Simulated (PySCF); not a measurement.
# RhF₆ (-2): ligand-field states, part 2 of 3

PySCF 2.14.0. Atoms count from 0. The steps go on from the part before.

## (5) Ligand-field states: state-averaged CASSCF (polar angle and twist at [54.7356, 45]°) in water

The job: settings as JSON, then the geometry in Å.

```
{"job": {"kind": "lf", "basis": {"metal": "x2c-TZVPall", "ligand": "x2c-SVPall"}, "nevpt": true, "solvent": "water", "reuse": true}, "charge": -2, "metal": "Rh", "open_shell": "d5"}
Rh     0.000000     0.000000     0.000000
F      1.433254    -0.593673     1.096966
F     -0.202491     1.538071     1.096966
F     -1.230763    -0.944398     1.096966
F      1.433254     0.593673    -1.096966
F     -1.230763     0.944398    -1.096966
F     -0.202491    -1.538071    -1.096966
```

With the program's defaults for keys left out, this is: state-averaged CASSCF of the metal d shell, SC-NEVPT2 on the averaged canonical orbitals, state-interaction spin-orbit coupling.

The program printed:

```text
basis functions 147, electrons 101, active (5e, 5o)
start from the orbitals of the previous structure
stage 1: DIIS on the effective Fock matrix, level shift 0.30
cycle   1  E = -5375.8975668511  dE = -5.376e+03  max|g| = 3.512e+00
cycle   2  E = -5377.7995562398  dE = -1.902e+00  max|g| = 4.490e-01
cycle   3  E = -5377.9338764415  dE = -1.343e-01  max|g| = 1.364e-01
cycle   4  E = -5377.9487069812  dE = -1.483e-02  max|g| = 5.113e-02
cycle   5  E = -5377.9534116180  dE = -4.705e-03  max|g| = 1.935e-02
cycle   6  E = -5377.9539916402  dE = -5.800e-04  max|g| = 1.028e-02
cycle   7  E = -5377.9541724947  dE = -1.809e-04  max|g| = 4.660e-03
cycle   8  E = -5377.9542032268  dE = -3.073e-05  max|g| = 2.143e-03
cycle   9  E = -5377.9542096323  dE = -6.406e-06  max|g| = 1.008e-03
cycle  10  E = -5377.9542108714  dE = -1.239e-06  max|g| = 5.462e-04
cycle  11  E = -5377.9542112336  dE = -3.623e-07  max|g| = 2.889e-04
cycle  12  E = -5377.9542113032  dE = -6.957e-08  max|g| = 1.474e-04
cycle  13  E = -5377.9542113201  dE = -1.690e-08  max|g| = 7.584e-05
cycle  14  E = -5377.9542113250  dE = -4.905e-09  max|g| = 3.767e-05
cycle  15  E = -5377.9542113263  dE = -1.265e-09  max|g| = 1.831e-05
cycle  16  E = -5377.9542113267  dE = -4.138e-10  max|g| = 9.834e-06
converged average energy = -5377.9542113267

 mult deg   label        CASSCF/cm-1   NEVPT2/cm-1
   2   2   2E                  0.0           0.0
   2   1   2A1              1203.0        1631.6
   4   2   4E              13361.4       18636.7
   4   1   4A2             13900.2       19412.9
   4   2   4E              19696.6       23278.7
   4   1   4A1             20076.9       23752.2
   2   2   2E              23699.4       27827.3
   2   1   2A2             24111.0       28515.1
   2   1   2A2             24538.1       28979.4
   6   1   6A1             16482.0       29381.8
   2   1   2A1             26149.9       30138.6
   2   2   2E              26530.5       30501.9
   2   2   2E              28805.1       32705.5
   2   1   2A2             33646.3       35810.4
   2   2   2E              33822.4       36017.7
   2   2   2E              35358.0       36491.1
   2   1   2A1             35341.4       36550.3
   2   1   2A1             39117.9       40017.1
   4   1   4A1             37587.1       47237.2
   2   2   2E              43930.0       47694.4
   4   2   4E              39005.5       48186.3
   4   2   4E              41653.1       50659.5
   4   1   4A1             41754.1       50872.3
   4   2   4E              43691.5       51284.7
   2   1   2A1             48233.8       56183.0
   4   1   4A2             54037.3       57867.8
   2   1   2A1             50729.9       58196.0
   2   2   2E              50657.0       58204.6
   4   1   4A2             51731.6       59084.9
   2   2   2E              53326.0       59216.9
   4   2   4E              52349.1       59792.0
   2   2   2E              55339.8       61762.9
   2   1   2A2             55655.4       61934.5
   2   1   2A1             55734.9       62201.8
   2   2   2E              56023.4       62440.3
   2   1   2A2             57644.1       63019.5
   2   2   2E              58314.7       63312.2
   2   1   2A2             58400.6       63542.9
   2   1   2A1             60288.7       64531.4
   2   2   2E              61377.6       65375.3
   2   1   2A2             64100.4       69674.7
   2   2   2E              64891.6       70469.5
   2   2   2E              67813.8       71957.5
   2   2   2E              71035.7       72211.9
   2   1   2A1             68333.6       72423.8
   4   1   4A2             70597.1       81535.8
   4   2   4E              70848.9       82033.9
   2   2   2E              79006.0       85421.5
   2   1   2A2             83703.4       85865.4
   4   1   4A1             76910.1       86132.7
   2   1   2A2             79148.5       86604.1
   2   1   2A1             82575.8       86735.3
   4   2   4E              77489.7       86953.8
   2   2   2E              83673.2       87177.9
   2   2   2E              82856.6       87407.3
   2   1   2A2             81348.3       91319.0
   2   2   2E              89415.4       91907.3
   2   1   2A1             88646.3       92645.0
   2   2   2E              87072.0       94762.5
   2   1   2A1             91136.7       97492.0

spin-orbit levels / cm-1
      0.00  x2  2E 0.86 2A1 0.12
   1988.41  x2  2E 0.99
   3224.08  x2  2A1 0.86 2E 0.12
  19457.80  x2  4E 0.90 4A2 0.04
  19550.33  x2  4E 0.83 4A2 0.12
  19813.43  x2  4E 0.85 4A2 0.11
  20105.47  x2  4E 0.94 4A2 0.04
  20687.64  x2  4A2 0.84 4E 0.13
  20868.82  x2  4A2 0.78 4E 0.21
  24417.20  x2  4E 0.97
  24580.76  x2  4E 0.94
  24703.27  x2  4E 0.88 4A1 0.08
  24847.02  x2  4E 0.92 4A1 0.04
  25131.73  x2  4A1 0.84 4E 0.12
  25160.75  x2  4A1 0.94
  28685.11  x2  2E 0.95
  29005.91  x2  2E 0.63 2A2 0.26 2A2 0.05
  30042.94  x2  2A2 0.67 2E 0.24 2A2 0.04
  30386.11  x2  2A2 0.82 2E 0.10 2E 0.05
  31026.70  x2  6A1 0.96
  31028.30  x2  6A1 0.97
  31033.16  x2  6A1 0.97
  31528.72  x2  2A1 0.72 2E 0.20
  32064.86  x2  2E 0.95
  32073.62  x2  2E 0.70 2A1 0.20 2A2 0.04
  34163.07  x2  2E 0.97
  34234.49  x2  2E 0.97
  36628.77  x2  2A2 0.40 2E 0.28 2A1 0.23
  36908.97  x2  2E 0.58 2E 0.40
  37387.40  x2  2E 0.54 2A2 0.42
```

Wall time 18 s (1 thread of Arm Neoverse N1, shared host); peak memory 0.37 GiB.

Warnings kept with the result: strongly covalent, metal-shell active space is small for this complex.

From this job:

| quantity | value |
| --- | --- |
| spin-orbit constant ζ | 1252 cm⁻¹ |

Powder susceptibility:

| T (K) | χT (cm³ K/mol) | μ(eff) |
| --- | --- | --- |
| 2 | 0.437 | 1.87 |
| 20 | 0.445 | 1.89 |
| 100 | 0.478 | 1.96 |
| 300 | 0.562 | 2.12 |

## (6) Ligand-field states: state-averaged CASSCF (polar angle and twist at [52, 30]°) in water

The job: settings as JSON, then the geometry in Å.

```
{"job": {"kind": "lf", "basis": {"metal": "x2c-TZVPall", "ligand": "x2c-SVPall"}, "nevpt": true, "solvent": "water", "reuse": true}, "charge": -2, "metal": "Rh", "open_shell": "d5"}
Rh     0.000000     0.000000     0.000000
F      1.446204    -0.387509     1.169757
F     -0.387509     1.446204     1.169757
F     -1.058695    -1.058695     1.169757
F      1.446204     0.387509    -1.169757
F     -1.058695     1.058695    -1.169757
F     -0.387509    -1.446204    -1.169757
```

Level: state-averaged CASSCF of the metal d shell, SC-NEVPT2 on the averaged canonical orbitals, state-interaction spin-orbit coupling.

The program printed:

```text
basis functions 147, electrons 101, active (5e, 5o)
start from the orbitals of the previous structure
stage 1: DIIS on the effective Fock matrix, level shift 0.30
cycle   1  E = -5376.1948697198  dE = -5.376e+03  max|g| = 2.644e+00
cycle   2  E = -5377.8230914556  dE = -1.628e+00  max|g| = 3.885e-01
cycle   3  E = -5377.9318176105  dE = -1.087e-01  max|g| = 1.267e-01
cycle   4  E = -5377.9441663680  dE = -1.235e-02  max|g| = 4.912e-02
cycle   5  E = -5377.9462367653  dE = -2.070e-03  max|g| = 1.475e-02
cycle   6  E = -5377.9467070202  dE = -4.703e-04  max|g| = 7.315e-03
cycle   7  E = -5377.9468360385  dE = -1.290e-04  max|g| = 3.666e-03
cycle   8  E = -5377.9468517142  dE = -1.568e-05  max|g| = 1.788e-03
cycle   9  E = -5377.9468552129  dE = -3.499e-06  max|g| = 7.656e-04
cycle  10  E = -5377.9468558555  dE = -6.426e-07  max|g| = 3.401e-04
cycle  11  E = -5377.9468559757  dE = -1.202e-07  max|g| = 1.879e-04
cycle  12  E = -5377.9468560100  dE = -3.427e-08  max|g| = 1.012e-04
cycle  13  E = -5377.9468560239  dE = -1.395e-08  max|g| = 5.452e-05
cycle  14  E = -5377.9468560267  dE = -2.762e-09  max|g| = 2.805e-05
cycle  15  E = -5377.9468560276  dE = -9.395e-10  max|g| = 1.408e-05
cycle  16  E = -5377.9468560278  dE = -1.583e-10  max|g| = 8.338e-06
converged average energy = -5377.9468560278

 mult deg   label        CASSCF/cm-1   NEVPT2/cm-1
   2   2   2E                  0.0           0.0
   2   1   2A1              4851.8        5997.6
   4   2   4E              10635.2       15539.4
   4   1   4A2             12726.1       18459.0
   4   2   4E              17534.2       21287.7
   4   1   4A1             17615.1       21777.7
   6   1   6A1             11234.1       23972.3
   2   2   2E              21564.3       25082.9
   2   1   2A2             21715.6       25882.3
   2   1   2A1             22658.8       26257.3
   2   2   2E              23128.3       26452.3
   2   1   2A2             23726.7       27656.0
   2   2   2E              29070.4       31504.5
   2   2   2E              28104.8       31944.6
   2   1   2A2             31400.5       33554.7
   2   1   2A1             31810.4       33561.1
   2   2   2E              33934.4       34816.0
   2   1   2A1             36258.6       37379.0
   4   1   4A1             32713.2       41879.0
   4   2   4E              33584.1       42275.9
   4   2   4E              35711.5       44284.9
   4   2   4E              38220.9       45179.6
   4   1   4A1             37185.7       45638.3
   2   2   2E              42262.4       46940.0
   2   1   2A1             43758.6       50791.3
   4   1   4A2             43647.3       50886.9
   2   2   2E              45295.5       52166.9
   2   1   2A1             45620.2       52201.4
   4   1   4A2             48756.8       52492.9
   2   2   2E              47452.3       52936.0
   2   2   2E              49477.6       54771.9
   2   1   2A2             49840.6       55077.0
   4   2   4E              47859.2       55195.8
   2   1   2A2             50142.2       55461.5
   2   2   2E              51279.5       56956.0
   2   1   2A1             51883.3       57285.6
   2   1   2A1             54232.0       57760.4
   2   2   2E              53237.3       57795.7
   2   2   2E              55070.7       58422.2
   2   1   2A2             54088.9       59138.7
   2   1   2A2             55834.0       61316.0
   2   2   2E              60448.5       65076.5
   2   2   2E              60963.7       65570.1
   2   2   2E              65597.0       66723.1
   2   1   2A1             64091.0       67922.2
   4   1   4A2             63130.4       72476.6
   4   2   4E              62106.0       72693.9
   4   1   4A1             67574.0       75812.3
   2   2   2E              70982.1       76033.8
   2   1   2A1             73098.2       77369.1
   4   2   4E              69116.3       78204.9
   2   1   2A2             78705.9       78593.8
   2   2   2E              75060.4       79649.3
   2   1   2A2             72046.3       80634.3
   2   1   2A2             73280.9       81593.0
   2   2   2E              76558.6       81965.4
   2   1   2A1             77349.7       83817.0
   2   2   2E              82571.3       84109.2
   2   1   2A1             81288.0       84809.7
   2   2   2E              79216.9       85151.3

spin-orbit levels / cm-1
      0.00  x2  2E 0.96
   1958.77  x2  2E 0.99
   7117.76  x2  2A1 0.96
  16303.28  x2  4E 0.92 6A1 0.03
  16426.33  x2  4E 0.93
  16631.52  x2  4E 0.95
  16779.27  x2  4E 0.98
  19489.89  x2  4A2 0.92
  19589.27  x2  4A2 0.92
  22024.61  x2  4E 0.97
  22309.22  x2  4E 0.96
  22642.85  x2  4E 0.95
  22914.22  x2  4A1 0.96
  23059.80  x2  4A1 0.93
  23082.70  x2  4E 0.92
  25572.33  x2  6A1 0.93 4A2 0.04
  25574.77  x2  6A1 0.93
  25602.77  x2  6A1 0.96 4E 0.04
  25761.31  x2  2E 0.91 2E 0.05
  26219.75  x2  2E 0.73 2A2 0.10 2E 0.05
  26978.02  x2  2A2 0.57 2A1 0.25 2E 0.12
  27706.04  x2  2E 0.91 2E 0.05
  27727.19  x2  2A1 0.48 2A2 0.25 2E 0.20
  27917.51  x2  2E 0.57 2A1 0.16 2A2 0.12
  29170.12  x2  2A2 0.81 2E 0.11 2A1 0.03
  32258.16  x2  2E 0.89 2A1 0.05
  33147.98  x2  2E 0.91 2A1 0.04
  33195.43  x2  2E 0.60 2E 0.37
  33345.55  x2  2E 0.59 2E 0.37
  34468.08  x2  2A2 0.52 2A1 0.33 2E 0.05
```

Wall time 18 s (1 thread of Arm Neoverse N1, shared host); peak memory 0.38 GiB.

Warnings kept with the result: strongly covalent, metal-shell active space is small for this complex.

In short:

| quantity | value |
| --- | --- |
| spin-orbit constant ζ | 1232 cm⁻¹ |

Powder susceptibility:

| T (K) | χT (cm³ K/mol) | μ(eff) |
| --- | --- | --- |
| 2 | 0.569 | 2.13 |
| 20 | 0.574 | 2.14 |
| 100 | 0.597 | 2.19 |
| 300 | 0.653 | 2.29 |

## (7) Ligand-field states: state-averaged CASSCF (polar angle and twist at [50, 15]°) in water

The job: settings as JSON, then the geometry in Å.

```
{"job": {"kind": "lf", "basis": {"metal": "x2c-TZVPall", "ligand": "x2c-SVPall"}, "nevpt": true, "solvent": "water", "reuse": true}, "charge": -2, "metal": "Rh", "open_shell": "d5"}
Rh     0.000000     0.000000     0.000000
F      1.443033    -0.189979     1.221296
F     -0.556990     1.344692     1.221296
F     -0.886043    -1.154713     1.221296
F      1.443033     0.189979    -1.221296
F     -0.886043     1.154713    -1.221296
F     -0.556990    -1.344692    -1.221296
```

Method: state-averaged CASSCF of the metal d shell, SC-NEVPT2 on the averaged canonical orbitals, state-interaction spin-orbit coupling.

The program printed:

```text
basis functions 147, electrons 101, active (5e, 5o)
start from the orbitals of the previous structure
stage 1: DIIS on the effective Fock matrix, level shift 0.30
cycle   1  E = -5376.4442811164  dE = -5.376e+03  max|g| = 2.646e+00
cycle   2  E = -5377.8367486397  dE = -1.392e+00  max|g| = 2.454e-01
cycle   3  E = -5377.9276869680  dE = -9.094e-02  max|g| = 9.662e-02
cycle   4  E = -5377.9381846688  dE = -1.050e-02  max|g| = 3.953e-02
cycle   5  E = -5377.9395448325  dE = -1.360e-03  max|g| = 1.286e-02
cycle   6  E = -5377.9399971905  dE = -4.524e-04  max|g| = 6.416e-03
cycle   7  E = -5377.9400850340  dE = -8.784e-05  max|g| = 3.082e-03
cycle   8  E = -5377.9400970859  dE = -1.205e-05  max|g| = 1.519e-03
cycle   9  E = -5377.9400994790  dE = -2.393e-06  max|g| = 6.771e-04
cycle  10  E = -5377.9400998963  dE = -4.173e-07  max|g| = 2.875e-04
cycle  11  E = -5377.9400999761  dE = -7.981e-08  max|g| = 1.128e-04
cycle  12  E = -5377.9400999951  dE = -1.902e-08  max|g| = 5.817e-05
cycle  13  E = -5377.9400999990  dE = -3.853e-09  max|g| = 3.155e-05
cycle  14  E = -5377.9401000000  dE = -1.040e-09  max|g| = 1.682e-05
cycle  15  E = -5377.9401000003  dE = -3.101e-10  max|g| = 8.765e-06
converged average energy = -5377.9401000003

 mult deg   label        CASSCF/cm-1   NEVPT2/cm-1
   2   2   2E                  0.0           0.0
   4   2   4E               6857.6       11332.4
   2   1   2A1             10291.6       11794.9
   4   1   4A2             11558.5       17461.7
   6   1   6A1              5111.1       17779.9
   4   1   4A1             14038.2       18988.1
   4   2   4E              15152.2       19180.0
   2   2   2E              18120.4       20861.9
   2   1   2A1             18232.9       21463.0
   2   2   2E              18870.1       21706.6
   2   1   2A2             18198.1       21713.8
   2   2   2E              21814.7       24406.3
   2   1   2A2             23209.1       26551.8
   2   1   2A1             26476.0       29065.2
   2   2   2E              28096.5       31832.8
   2   1   2A2             29618.7       32005.6
   2   2   2E              32073.2       32716.0
   2   1   2A1             32490.7       34079.1
   4   2   4E              27050.1       35169.3
   4   1   4A1             26960.4       35949.0
   4   2   4E              28444.5       36974.9
   4   2   4E              31798.3       38046.7
   4   1   4A1             32400.2       39829.5
   4   1   4A2             33560.0       41014.4
   2   2   2E              37899.3       44708.0
   2   1   2A1             39201.2       45079.9
   2   1   2A1             38759.5       45097.1
   2   1   2A2             39988.6       46011.4
   2   2   2E              40199.8       46098.9
   4   1   4A2             42604.4       46286.6
   2   2   2E              41897.2       46401.4
   2   2   2E              42826.7       47083.6
   2   1   2A2             43060.7       47173.2
   2   1   2A1             43861.4       48263.9
   2   2   2E              46354.9       50351.0
   4   2   4E              43008.2       50469.7
   2   2   2E              45790.2       51002.7
   2   1   2A2             45604.9       51310.5
   2   2   2E              47902.3       51754.0
   2   1   2A1             49160.6       52192.5
   2   1   2A2             49217.8       54056.7
   2   2   2E              52153.8       54880.7
   2   2   2E              60142.5       60960.4
   2   2   2E              56446.7       61683.7
   2   1   2A1             58966.4       62263.1
   4   2   4E              52380.9       62476.3
   4   1   4A2             55231.1       63066.7
   4   1   4A1             56926.7       64400.7
   2   2   2E              63062.7       66768.9
   4   2   4E              59918.4       68813.6
   2   1   2A1             63170.2       68819.1
   2   2   2E              65417.1       70603.5
   2   1   2A1             65254.9       71649.4
   2   1   2A2             63296.8       71720.7
   2   1   2A2             65226.5       71885.8
   2   1   2A1             70026.9       72069.5
   2   1   2A2             73891.3       73338.0
   2   2   2E              67607.7       75020.5
   2   2   2E              71561.5       75142.9
   2   2   2E              73958.8       76295.4

spin-orbit levels / cm-1
      0.00  x2  2E 0.97
   2176.79  x2  2E 0.98
  12003.46  x2  4E 0.75 2A1 0.20
  12334.14  x2  4E 0.93 6A1 0.04
  12353.16  x2  4E 0.92 2A1 0.05
  12550.92  x2  4E 0.91 6A1 0.06
  13125.92  x2  2A1 0.70 4E 0.25
  18311.43  x2  4A2 0.60 6A1 0.35
  18354.52  x2  4A2 0.71 6A1 0.21 4A1 0.05
  19323.81  x2  4E 0.54 6A1 0.38 4E 0.07
  19484.93  x2  6A1 0.56 4E 0.22 4A2 0.14
  19672.24  x2  6A1 0.55 4A2 0.28 4E 0.10
  19897.53  x2  6A1 0.54 4E 0.43
  20198.86  x2  4E 0.60 4A1 0.25 6A1 0.10
  20203.11  x2  4A1 0.91
  20520.44  x2  4A1 0.56 4E 0.16 4A2 0.11
  20769.48  x2  4E 0.77 6A1 0.05 2E 0.04
  21623.30  x2  4E 0.85 2A1 0.09
  21933.84  x2  2E 0.77 2E 0.10 4A1 0.07
  22333.31  x2  2E 0.66 2E 0.18 4E 0.09
  22464.67  x2  2A1 0.50 2A2 0.38 4E 0.05
  22545.37  x2  2E 0.78 2E 0.10 2E 0.09
  23068.55  x2  2E 0.62 2E 0.24 2E 0.08
  23507.23  x2  2A2 0.52 2A1 0.35 4E 0.08
  25927.45  x2  2E 0.83 2E 0.13
  26700.52  x2  2E 0.86 2E 0.09
  27903.39  x2  2A2 0.92
  30420.71  x2  2A1 0.90 2A2 0.03
  32778.93  x2  2E 0.54 2E 0.42
  33071.05  x2  2E 0.88 2E 0.05 4E 0.03
```

It took 18 s on 1 thread of Arm Neoverse N1, shared host; peak memory 0.37 GiB.

Warnings kept with the result: strongly covalent, metal-shell active space is small for this complex.

From this job:

| quantity | value |
| --- | --- |
| spin-orbit constant ζ | 1213 cm⁻¹ |

Powder susceptibility:

| T (K) | χT (cm³ K/mol) | μ(eff) |
| --- | --- | --- |
| 2 | 0.671 | 2.32 |
| 20 | 0.676 | 2.32 |
| 100 | 0.694 | 2.36 |
| 300 | 0.740 | 2.43 |

(Continued in part 3 of 3.)
